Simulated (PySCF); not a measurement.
# CH₇B₃N₄: runs on many settings

Aim: see how CH₇B₃N₄ (`C=NB1NBNBN1`) answers to the choice of functional, basis, grid and SCF options.

Programs: PySCF 2.14.0, with density-fitted response routines of our own. Each step states its level of theory. These are calculated values for one molecule, in the gas phase or a continuum, unless marked as measured. Atoms are numbered from 0 throughout.

1 further run of the same task is left out (set aside as unsound or not needed).

## (1) The molecule as given

15 atoms, charge 0, multiplicity 1; geometry from: GFN2-xTB.

Bonds of the start (Å): C0–N1 1.24, N1–B2 1.41, B2–N3 1.43, N3–B4 1.41, B4–N5 1.42, N5–B6 1.42, B6–N7 1.41, N7–B2 1.43, C0–H8 1.09, C0–H9 1.10, N3–H10 1.01, B4–H11 1.18, N5–H12 1.01, B6–H13 1.18, N7–H14 1.01.

## (2) Shielding tensors: PBE0/pcSseg-1

What the job is given:

```
{"job": {"kind": "nmr", "xc": "PBE0", "basis": "pcSseg-1", "pop": false, "scf": {"guess": "huckel"}, "grid": 1}, "charge": 0, "multiplicity": 1}
C      3.062118     0.231704    -0.466256
N      1.947133     0.177774     0.072391
B      0.559511     0.051567    -0.113902
N     -0.277841     1.205643    -0.232564
B     -1.686531     1.118582    -0.274818
N     -2.259511    -0.176380    -0.189504
B     -1.490957    -1.362448    -0.066143
N     -0.086296    -1.222430    -0.032968
H      3.959001     0.351495     0.142222
H      3.231130     0.163891    -1.548777
H      0.163762     2.110417    -0.278402
H     -2.353987     2.079853    -0.381856
H     -3.263834    -0.257729    -0.215865
H     -1.998757    -2.420126     0.000009
H      0.490644    -2.043823     0.058864
```

With the program's defaults for keys left out, this is: GIAO PBE0/pcSseg-1 NMR shielding, non-relativistic, gas phase.

Command:

```
$ OMP_NUM_THREADS=1 python probes_run.py task.json out
```

This one command runs all jobs of the session in turn.

The log of the run:

```text
final grid: 58504 points
cycle   1  E = -334.0312947455  dE = -1.361e+00  |g| = 2.744e+00  |ddm| = 4.467e+00
cycle   2  E = -333.4696812619  dE =  5.616e-01  |g| = 3.071e+00  |ddm| = 3.236e+00
cycle   3  E = -335.6292512570  dE = -2.160e+00  |g| = 5.032e-01  |ddm| = 2.087e+00
cycle   4  E = -335.6695193299  dE = -4.027e-02  |g| = 2.908e-01  |ddm| = 6.337e-01
cycle   5  E = -335.6883440750  dE = -1.882e-02  |g| = 5.072e-02  |ddm| = 2.254e-01
cycle   6  E = -335.6888543253  dE = -5.103e-04  |g| = 1.591e-02  |ddm| = 4.498e-02
cycle   7  E = -335.6889065331  dE = -5.221e-05  |g| = 2.632e-03  |ddm| = 1.115e-02
cycle   8  E = -335.6889074698  dE = -9.366e-07  |g| = 1.604e-03  |ddm| = 2.458e-03
cycle   9  E = -335.6889079957  dE = -5.259e-07  |g| = 3.476e-04  |ddm| = 9.292e-04
cycle  10  E = -335.6889080182  dE = -2.253e-08  |g| = 1.445e-04  |ddm| = 3.075e-04
cycle  11  E = -335.6889080229  dE = -4.765e-09  |g| = 1.511e-05  |ddm| = 9.411e-05
cycle  12  E = -335.6889080230  dE = -4.786e-11  |g| = 1.638e-06  |ddm| = 1.118e-05
converged SCF energy = -335.6889080230

GIAO shielding tensors (ppm)
atom      isotropic    diamagn.    paramagn.     s11        s22        s33       span
  0 C       30.897     253.237    -222.340    -49.506      9.049    133.148    182.654
  1 N     -171.205     329.314    -500.520   -549.608   -185.763    221.756    771.364
  2 B       78.251     199.120    -120.869     55.073     67.701    111.979     56.906
  3 N      148.018     324.782    -176.764     42.682    172.884    228.488    185.805
  4 B       73.917     196.064    -122.147     45.529     60.225    115.999     70.470
  5 N      129.617     322.760    -193.143     -9.341    162.053    236.139    245.480
  6 B       73.913     196.091    -122.178     45.516     60.216    116.007     70.491
  7 N      147.968     324.833    -176.864     42.299    172.653    228.953    186.654
  8 H       23.500      28.001      -4.501     22.135     23.180     25.184      3.049
  9 H       23.203      29.820      -6.617     21.915     21.976     25.717      3.802
 10 H       27.148      32.531      -5.383     22.112     26.665     32.667     10.555
 11 H       27.026      29.514      -2.488     24.558     27.309     29.210      4.652
 12 H       26.222      29.064      -2.842     22.195     25.616     30.855      8.660
 13 H       27.026      29.560      -2.534     24.556     27.310     29.211      4.655
 14 H       27.127      32.586      -5.459     22.102     26.637     32.640     10.538
```

Wall time 72 s (1 thread, shared host).

Shifts follow as δ = σ(reference) − σ, with reference shieldings (ppm) from runs at the same level and on the same kind of geometry: 1H TMS 31.72, 13C TMS 186.9, 15N NH3 267.7, 11B BF3·OEt2 100.1. The references are single molecules in the gas phase, so shifts against H2O, NH3, PH3, H3PO4 or CFCl3 are not on the usual liquid scales and can be off by tens of ppm. Atoms listed in one row are averaged.

```
   atoms                                                 environment  σ (ppm)  δ (ppm)  δ scaled to CDCl3
      C0                                                  C=N carbon     30.9    156.0              150.4
      H9                                    hydrogen on a C=N carbon    23.20     8.51               8.13
      H8                                    hydrogen on a C=N carbon    23.50     8.22               7.85
     H12  hydrogen on a nitrogen bonded to 2 B, in a 6-membered ring    26.22     5.49                  –
H11, H13     hydrogen on a boron bonded to 2 N, in a 6-membered ring    27.03     4.69                  –
H10, H14  hydrogen on a nitrogen bonded to 2 B, in a 6-membered ring    27.14     4.58                  –
      N1                                              imine nitrogen   -171.2    438.9                  –
      N5             nitrogen bonded to 2 B, H, in a 6-membered ring    129.6    138.1                  –
  N3, N7             nitrogen bonded to 2 B, H, in a 6-membered ring    148.0    119.7                  –
  B4, B6                boron bonded to 2 N, H, in a 6-membered ring     73.9     26.2                  –
      B2                   boron bonded to 3 N, in a 6-membered ring     78.3     21.8                  –
```

The scaled column applies a straight-line fit of computed shieldings to shifts measured in CDCl3 (root-mean-square error 0.16 ppm for H, 1.9 ppm for C).

Ring of atoms B2, N3, B4, N5, B6, N7: NICS(0) -2.4, NICS(1) -2.4, NICS(1)zz -3.9 ppm (means of both faces).

Orbitals, density, ELF and potential are computed afterwards from the orbital file.

Frontier orbitals at PBE0/pcSseg-1, with the share of their density that lies nearest to each atom:

| orbital | energy (eV) | lies on |
| --- | --- | --- |
| HOMO | -6.68 | N1 47 %; N3, N5, N7 about 9 % each; H8, H9 about 7 % each |
| LUMO | -0.62 | C0 36 %; N1 34 %; H8, H9 about 10 % each |

ELF in a plane through or near 13 of the atoms.

Values, 10 rows by 14 columns:
```
0.00 0.00 0.00 0.00 0.00 0.00 0.00 0.00 0.00 0.00 0.00 0.00 0.00 0.00
0.00 0.00 0.00 0.00 0.00 0.00 0.00 0.00 0.01 0.27 0.01 0.00 0.00 0.00
0.00 0.00 0.00 0.00 0.00 0.00 0.94 0.33 0.25 1.00 0.96 0.00 0.00 0.00
0.00 0.00 0.00 0.06 0.29 0.01 0.90 0.75 0.40 0.99 0.45 0.00 0.00 0.00
0.00 0.00 0.53 0.63 0.80 0.55 0.52 0.62 0.38 0.82 0.36 0.27 0.00 0.00
0.00 0.01 0.93 0.90 0.77 0.48 0.38 0.41 0.15 0.39 0.96 0.90 0.00 0.00
0.00 0.00 0.07 0.26 0.63 0.20 0.45 0.50 0.27 0.32 0.03 0.00 0.00 0.00
0.00 0.00 0.00 0.00 0.02 0.00 0.98 0.74 0.33 1.00 0.96 0.01 0.00 0.00
0.00 0.00 0.00 0.00 0.00 0.00 0.28 0.02 0.09 0.99 0.57 0.00 0.00 0.00
0.00 0.00 0.00 0.00 0.00 0.00 0.00 0.00 0.00 0.00 0.00 0.00 0.00 0.00
```
The map spans 13.1 Å across and 9.7 Å up, centred on the molecule. Atoms in the plane (x, y in Å): C0 (-3.1, 0.0), N1 (-1.9, 0.0), B2 (-0.6, 0.0), N3 (0.2, 1.2), B4 (1.6, 1.3), N5 (2.3, 0.0), B6 (1.6, -1.2), N7 (0.2, -1.2), H10 (-0.3, 2.1), H11 (2.2, 2.3), H12 (3.3, 0.0), H13 (2.2, -2.3), H14 (-0.3, -2.1).

On the surface of density 0.002 e/bohr³ the electrostatic potential runs from -1.19 V near N1 to 1.47 V near H10.

## (3) Spin-spin couplings: PBE0/6-311G**

The job, as its differences from that of step 2:

```diff
@@ -1,2 +1,2 @@
-{"job": {"kind": "nmr", "xc": "PBE0", "basis": "pcSseg-1", "pop": false, "scf": {"guess": "huckel"}, "grid": 1}, "charge": 0, "multiplicity": 1}
+{"job": {"kind": "j", "xc": "PBE0", "basis": "6-311G**"}, "charge": 0, "multiplicity": 1}
 C      3.062118     0.231704    -0.466256
```

Level: PBE0/6-311G** indirect spin-spin coupling, non-relativistic, gas phase.

The log of the run:

```text
coarse grid: 12936 points
cycle   1  E = -335.7266800602  dE =  1.296e+00  |g| = 6.468e-01  |ddm| = 3.047e+00
cycle   2  E = -335.6182789274  dE =  1.084e-01  |g| = 9.677e-01  |ddm| = 1.065e+00
cycle   3  E = -335.8220870012  dE = -2.038e-01  |g| = 1.282e-01  |ddm| = 6.691e-01
cycle   4  E = -335.8250948711  dE = -3.008e-03  |g| = 6.287e-02  |ddm| = 1.022e-01
cycle   5  E = -335.8258815008  dE = -7.866e-04  |g| = 1.606e-02  |ddm| = 4.054e-02
cycle   6  E = -335.8259382523  dE = -5.675e-05  |g| = 2.290e-03  |ddm| = 1.104e-02
cycle   7  E = -335.8259392556  dE = -1.003e-06  |g| = 9.089e-04  |ddm| = 2.068e-03
final grid: 126408 points
cycle   8  E = -335.8051769809  dE = -4.913e-05  |g| = 8.953e-03  |ddm| = 2.598e-02
cycle   9  E = -335.8051675749  dE =  9.406e-06  |g| = 1.124e-02  |ddm| = 1.210e-02
cycle  10  E = -335.8051931256  dE = -2.555e-05  |g| = 1.153e-03  |ddm| = 6.540e-03
cycle  11  E = -335.8051933720  dE = -2.464e-07  |g| = 5.045e-04  |ddm| = 8.647e-04
cycle  12  E = -335.8051934237  dE = -5.170e-08  |g| = 1.710e-04  |ddm| = 3.434e-04
cycle  13  E = -335.8051934298  dE = -6.102e-09  |g| = 3.030e-05  |ddm| = 1.190e-04
cycle  14  E = -335.8051934300  dE = -1.959e-10  |g| = 7.905e-06  |ddm| = 2.701e-05
converged SCF energy = -335.8051934300

Indirect spin-spin couplings (Hz)
  i      j    bonds     total        FC       PSO       DSO        SD
  0 C    1 N    1    -21.263   -26.767     7.558    -0.057    -1.997
  0 C    2 B    2      5.527     5.778    -0.130    -0.147     0.026
  0 C    3 N    3     -0.777    -0.746    -0.079     0.023     0.025
  0 C    7 N    3     -0.788    -0.758    -0.080     0.023     0.027
  0 C    8 H    1    159.042   158.577    -0.210     0.675         -
  0 C    9 H    1    148.224   147.796    -0.270     0.698         -
  1 N    2 B    1    -33.431   -35.256     2.078    -0.150    -0.103
  1 N    3 N    2      1.091     1.000     0.004     0.005     0.082
  1 N    4 B    3     -0.903    -0.836    -0.064     0.031    -0.034
  1 N    6 B    3     -0.913    -0.846    -0.064     0.031    -0.034
  1 N    7 N    2      1.118     1.032    -0.002     0.005     0.083
  1 N    8 H    2     -4.734    -6.026     1.356     0.231    -0.295
  1 N    9 H    2      3.772     2.496     1.261     0.258    -0.243
  1 N   10 H    3     -0.924    -0.962     0.007    -0.057     0.088
  1 N   14 H    3     -0.924    -0.965     0.011    -0.056     0.086
  2 B    3 N    1    -28.691   -30.250     1.848    -0.148    -0.142
  2 B    4 B    2     -0.549    -0.456    -0.032    -0.012    -0.049
  2 B    5 N    3     -2.672    -2.514    -0.043    -0.014    -0.101
  2 B    6 B    2     -0.551    -0.458    -0.033    -0.012    -0.049
  2 B    7 N    1    -28.761   -30.319     1.848    -0.148    -0.142
  2 B    8 H    3      8.465     8.518     0.492    -0.602     0.057
  2 B    9 H    3      2.805     2.879     0.117    -0.169    -0.023
  2 B   10 H    2     -1.406    -0.643    -0.260    -0.444    -0.058
  2 B   11 H    3      3.725     3.813     0.349    -0.438     0.001
  2 B   12 H    4     -0.330    -0.189     0.468    -0.586    -0.022
  2 B   13 H    3      3.725     3.813     0.349    -0.438     0.001
  2 B   14 H    2     -1.381    -0.620    -0.257    -0.446    -0.058
  3 N    4 B    1    -25.094   -27.209     2.416    -0.117    -0.185
  3 N    5 N    2      0.893     1.080    -0.185     0.003    -0.005
  3 N    6 B    3     -2.011    -1.827    -0.051    -0.001    -0.132
  3 N    7 N    2      1.684     1.783    -0.068     0.004    -0.036
  3 N    8 H    4      0.530     0.525    -0.098     0.102    -0.000
  3 N    9 H    4      0.542     0.512    -0.043     0.042     0.032
  3 N   10 H    1    -72.689   -69.340    -2.623    -0.393    -0.334
  3 N   11 H    2     -3.665    -4.031     0.316     0.060    -0.009
  3 N   12 H    3     -3.849    -4.003    -0.076     0.225     0.005
  3 N   13 H    4      0.305     0.257    -0.090     0.129     0.009
  3 N   14 H    3     -2.768    -2.865    -0.127     0.220     0.005
  4 B    5 N    1    -24.395   -26.397     2.275    -0.113    -0.161
  4 B    6 B    2     -0.981    -0.953     0.080    -0.067    -0.041
  4 B    7 N    3     -2.004    -1.820    -0.051    -0.001    -0.132
  4 B    9 H    5     -0.220    -0.164     0.169    -0.217    -0.008
  4 B   10 H    2     -0.915     0.183    -0.361    -0.668    -0.068
  4 B   11 H    1    122.760   122.397    -1.030     1.081     0.311
  4 B   12 H    2     -1.026     0.011    -0.313    -0.669    -0.054
  4 B   13 H    3      3.416     3.523     0.430    -0.533    -0.004
  4 B   14 H    4     -0.205    -0.038     0.524    -0.662    -0.029
  5 N    6 B    1    -24.428   -26.429     2.275    -0.113    -0.161
  5 N    7 N    2      0.887     1.075    -0.186     0.003    -0.005
  5 N   10 H    3     -3.686    -3.842    -0.073     0.225     0.004
  5 N   11 H    2     -3.487    -3.833     0.285     0.068    -0.008
  5 N   12 H    1    -72.482   -69.154    -2.647    -0.355    -0.326
  5 N   13 H    2     -3.489    -3.834     0.285     0.068    -0.008
  5 N   14 H    3     -3.676    -3.832    -0.073     0.225     0.003
  6 B    7 N    1    -25.073   -27.188     2.417    -0.117    -0.185
  6 B    9 H    5     -0.220    -0.163     0.170    -0.219    -0.008
  6 B   10 H    4     -0.201    -0.034     0.524    -0.662    -0.029
  6 B   11 H    3      3.413     3.520     0.430    -0.533    -0.004
  6 B   12 H    2     -1.014     0.023    -0.313    -0.669    -0.054
  6 B   13 H    1    122.697   122.335    -1.030     1.081     0.311
  6 B   14 H    2     -0.926     0.173    -0.363    -0.668    -0.068
  7 N    8 H    4      0.526     0.519    -0.097     0.102     0.001
  7 N    9 H    4      0.537     0.506    -0.044     0.043     0.032
  7 N   10 H    3     -2.761    -2.858    -0.127     0.220     0.005
  7 N   11 H    4      0.306     0.258    -0.090     0.129     0.009
  7 N   12 H    3     -3.844    -3.997    -0.076     0.225     0.005
  7 N   13 H    2     -3.667    -4.034     0.316     0.059    -0.009
  7 N   14 H    1    -72.707   -69.358    -2.623    -0.393    -0.333
  8 H    9 H    2     16.601    16.955     2.909    -3.264         -
  8 H   11 H    6     -0.264    -0.116     0.624    -0.772         -
  8 H   12 H    7     -0.213    -0.030     0.803    -0.986         -
  8 H   13 H    6     -0.261    -0.114     0.624    -0.771         -
  9 H   11 H    6     -0.261    -0.139     0.481    -0.603         -
  9 H   12 H    7     -0.238    -0.072     0.703    -0.870         -
  9 H   13 H    6     -0.262    -0.138     0.486    -0.609         -
 10 H   11 H    3      4.397     4.617     0.114    -0.334         -
 10 H   12 H    4      1.374     1.796     1.888    -2.310         -
 10 H   14 H    4      1.693     2.099     1.963    -2.369         -
 11 H   12 H    3      4.182     4.399     0.161    -0.378         -
 12 H   13 H    3      4.179     4.396     0.163    -0.380         -
 12 H   14 H    4      1.365     1.787     1.887    -2.309         -
 13 H   14 H    3      4.406     4.627     0.110    -0.330         -
```

Wall time 2.4 min (1 thread, shared host).

The basis is not made for couplings: without tight functions at the nuclei these values are rough.

A choice of the couplings up to four bonds, sorted by the number of bonds, with means over like pairs; isotopes 11B, 13C, 1H, 15N:

```csv
pair,bonds,J (Hz),Fermi contact (Hz),dihedral (°)
C0–H8,1,159.0,158.6,–
C0–H9,1,148.2,147.8,–
B4–H11,1,122.7,122.4,–
N3–H10,1,-72.7,-69.3,–
N5–H12,1,-72.5,-69.2,–
N1–B2,1,-33.4,-35.3,–
B2–N3,1,-28.7,-30.3,–
N3–B4,1,-25.1,-27.2,–
B4–N5,1,-24.4,-26.4,–
H8–H9,2,16.6,17.0,–
C0–B2,2,5.5,5.8,–
N1–H8,2,-4.7,-6.0,–
N1–H9,2,3.8,2.5,–
N3–H11,2,-3.7,-4.0,–
N5–H11,2,-3.5,-3.8,–
N3–N7,2,1.7,1.8,–
B2–H10,2,-1.4,-0.6,–
N1–N3,2,1.1,1.0,–
B2–H8,3,8.5,8.5,180
H10–H11,3,4.4,4.6,1
H11–H12,3,4.2,4.4,0
N3–H12,3,-3.8,-4.0,180
B2–H11,3,3.7,3.8,-179
N5–H10,3,-3.7,-3.8,-179
B4–H13,3,3.4,3.5,-180
B2–H9,3,2.8,2.9,0
N3–H14,3,-2.8,-2.9,-179
H10–H14,4,1.7,2.1,–
H10–H12,4,1.4,1.8,–
```

The spin-dipole term was solved for some atoms only; pairs without it lack that part.

Quadrupole couplings from the field gradients of the same density:

```csv
atom,isotope,eQq/h (MHz),η
N1,14N,-4.993,0.79
B6,11B,3.350,0.16
B4,11B,3.350,0.16
B2,11B,2.678,0.14
N7,14N,1.938,0.78
N3,14N,1.937,0.78
N5,14N,1.826,0.53
```

Joined with the shifts from before (PBE0/pcSseg-1, scaled to CDCl3 for protons on carbon, raw for the others), the couplings predict the line list below for 500 MHz. Couplings to quadrupolar nuclei are left out.

1H NMR δ 8.13 (d, J = 16.6 Hz, 1H), 7.85 (d, J = 16.6 Hz, 1H), 5.49 (br s, 1H), 4.69 (br, 2H), 4.58 (br s, 2H).

(Part 1 of 2 ends here.)
